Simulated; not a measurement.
# MoPbO4: the cost of one run

Computed with an electronic-structure code (DFT PBE, scalar-relativistic, plane waves, PAW, unless a step's input says otherwise).

### Step 1. Starting point

The structure is triclinic, space group P-1 (No. 2). The conventional cell has a = 5.452 Å, b = 5.453 Å, c = 7.143 Å, α = 67.60°, β = 67.63°, γ = 89.99°. Mo (site symmetry 1) has 4 O at 1.78 Å as nearest neighbours. Around Pb (site symmetry 1) lie 8 O at 2.61 to 2.64 Å. O (site symmetry 1) has 1 Mo at 1.78 Å as nearest neighbours.

Cell or atoms stand a little off a more symmetric structure (I4_1/a at a tolerance of 0.3 Å), so results at this geometry aren't those of that ideal crystal.

As a file:

```
Mo Pb O
1.0
     5.45200    0.00000    0.00000
     0.00070    5.45347    0.00000
     2.71923    2.72134    6.01896
Mo Pb O
2 2 8
Direct
  0.87532 0.12452 0.75010
  0.12468 0.87548 0.24990
  0.37538 0.62468 0.74979
  0.62462 0.37532 0.25021
  0.27592 0.65453 0.41306
  0.65461 0.81037 0.91278
  0.93266 0.27555 0.91361
  0.81017 0.93284 0.41309
  0.18983 0.06716 0.58691
  0.06734 0.72445 0.08639
  0.72408 0.34547 0.58694
  0.34539 0.18963 0.08722
```

### Step 2. First run, at the start cell

Input file input.yaml:

```yaml
crystal:
  lattice:
    - [5.4519955771, 0.0, 0.0]
    - [0.0007025431, 5.4534679796, 0.0]
    - [2.7192256233, 2.7213350422, 6.0189647436]
  atoms:
    - { symbol: Mo, position: [0.87532081, 0.12452337, 0.7500987] }
    - { symbol: Mo, position: [0.12467919, 0.87547663, 0.2499013] }
    - { symbol: Pb, position: [0.37537938, 0.62468354, 0.74979006] }
    - { symbol: Pb, position: [0.62462062, 0.37531646, 0.25020994] }
    - { symbol: O, position: [0.27591824, 0.65453349, 0.41305821] }
    - { symbol: O, position: [0.65460626, 0.81037371, 0.91278209] }
    - { symbol: O, position: [0.93265872, 0.27555247, 0.91360966] }
    - { symbol: O, position: [0.8101735, 0.93283786, 0.41309457] }
    - { symbol: O, position: [0.1898265, 0.06716214, 0.58690543] }
    - { symbol: O, position: [0.06734128, 0.72444753, 0.08639034] }
    - { symbol: O, position: [0.72408176, 0.34546651, 0.58694179] }
    - { symbol: O, position: [0.34539374, 0.18962629, 0.08721791] }
basis:
  ecutwfc: 420
  ecutrho_ratio: 4
kpoints:
  mp_grid: { grid: [6, 6, 4] }
hamiltonian:
  xc: pbe
scf:
  occupations: { method: gaussian, width: 0.05 }
output:
  forces: true
  stress: true
  eigenvalues: true
relax:
  f_tol: 0.01
  max_steps: 60
  cell: { stress_tol: 0.04 }
```

The run is started by

```
$ dft run input.yaml --threads 4 --pin off --max-ram 10240MiB --backend cpu --events-out ev --progress --plain --runs-dir out
```

Q: Estimate wall time and peak memory on 4 threads of Arm Neoverse V1, shared host.

About 2.8 min, with a peak of 1.1 GiB.
